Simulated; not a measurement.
This script makes vertical energies of changing the electron count of CH8GeSi2, SMILES [SiH3][CH]1[SiH2][GeH2]1 with the program, Python API.

The script, `ch8gesi2_ip.py`:
```python
"""Removing and adding an electron on CH8GeSi2 at fixed geometry."""

from dataclasses import dataclass

import dft as az


@dataclass(frozen=True)
class RunConfig:
    basis: str = "def2-SVPD"
    xc: str = "pbe"


opts = RunConfig()


def energy(molecule, charge=0, unpaired=0):
    calc = molecule.calculation().basis(gaussian=opts.basis).functional(opts.xc).accuracy("medium")
    if charge:
        calc = calc.charge(charge)
    if unpaired:
        calc = calc.spin("collinear", total=unpaired)
    return calc.run(threads=1).report["free_energy_ev"]

mol = (
    az.Crystal.molecule()
    .atom("Si", [-1.2653, 1.0743, 0.0666])
    .atom("C", [-0.4842, -0.5537, -0.0213])
    .atom("Si", [0.8817, -0.6991, 1.1336])
    .atom("Ge", [1.108, -0.5449, -1.2214])
    .atom("H", [-2.1305, 1.2995, -1.1693])
    .atom("H", [-0.3034, 2.2017, 0.1258])
    .atom("H", [-2.1466, 1.1819, 1.2497])
    .atom("H", [-1.0885, -1.4317, -0.1044])
    .atom("H", [1.2051, -2.0464, 1.6612])
    .atom("H", [1.3712, 0.5454, 1.8092])
    .atom("H", [1.3678, -1.925, -1.8351])
    .atom("H", [1.5618, 0.8428, -1.6606])
)

# delta-SCF style differences, no relaxation
parent = energy(mol, 0, 0)
cation = energy(mol, 1, 1)
print(f"E(N)   = {parent:.5f} eV")
print(f"E(N-1) = {cation:.5f} eV  (1 unpaired)")
print(f"vertical ionisation energy {cation - parent:.3f} eV")
anion = energy(mol, -1, 1)
print(f"E(N+1) = {anion:.5f} eV  (1 unpaired)")
print(f"vertical electron affinity {parent - anion:.3f} eV" + ("" if anion < parent else " (unbound in this basis)"))
print(f"fundamental gap IP - EA = {cation + anion - 2 * parent:.3f} eV")
```

What does it cost to change the electron count at this fixed geometry?

At this unrelaxed geometry removing an electron costs 7.77 eV and an added one is unbound in this basis (by 0.75 eV).

What the script printed:

```console
$ python ch8gesi2_ip.py
E(N)   = -73407.79514 eV
E(N-1) = -73400.02066 eV  (1 unpaired)
vertical ionisation energy 7.774 eV
E(N+1) = -73407.04067 eV  (1 unpaired)
vertical electron affinity -0.754 eV (unbound in this basis)
fundamental gap IP - EA = 8.529 eV
```

These settings explore the input space; basis and method may be short of convergence. The geometry is a force-field or estimated start, not a minimum of this method, and the basis set is short of its limit. All parts are taken at fixed geometry, without zero-point energy. At an unrelaxed start these energies can be a whole eV from those at the minimum, and a small affinity can change sign. A negative electron affinity means that the anion is unbound here; its size hangs on the basis and tends to about zero as the basis grows, and so does its part in any gap built on it. Run time: 29 s on 1 thread of Intel(R) Xeon(R) 6975P-C (Granite Rapids), on a shared host, peak memory 0.43 GiB.

(Lines on the test bed's own set-up are left out of the output.)
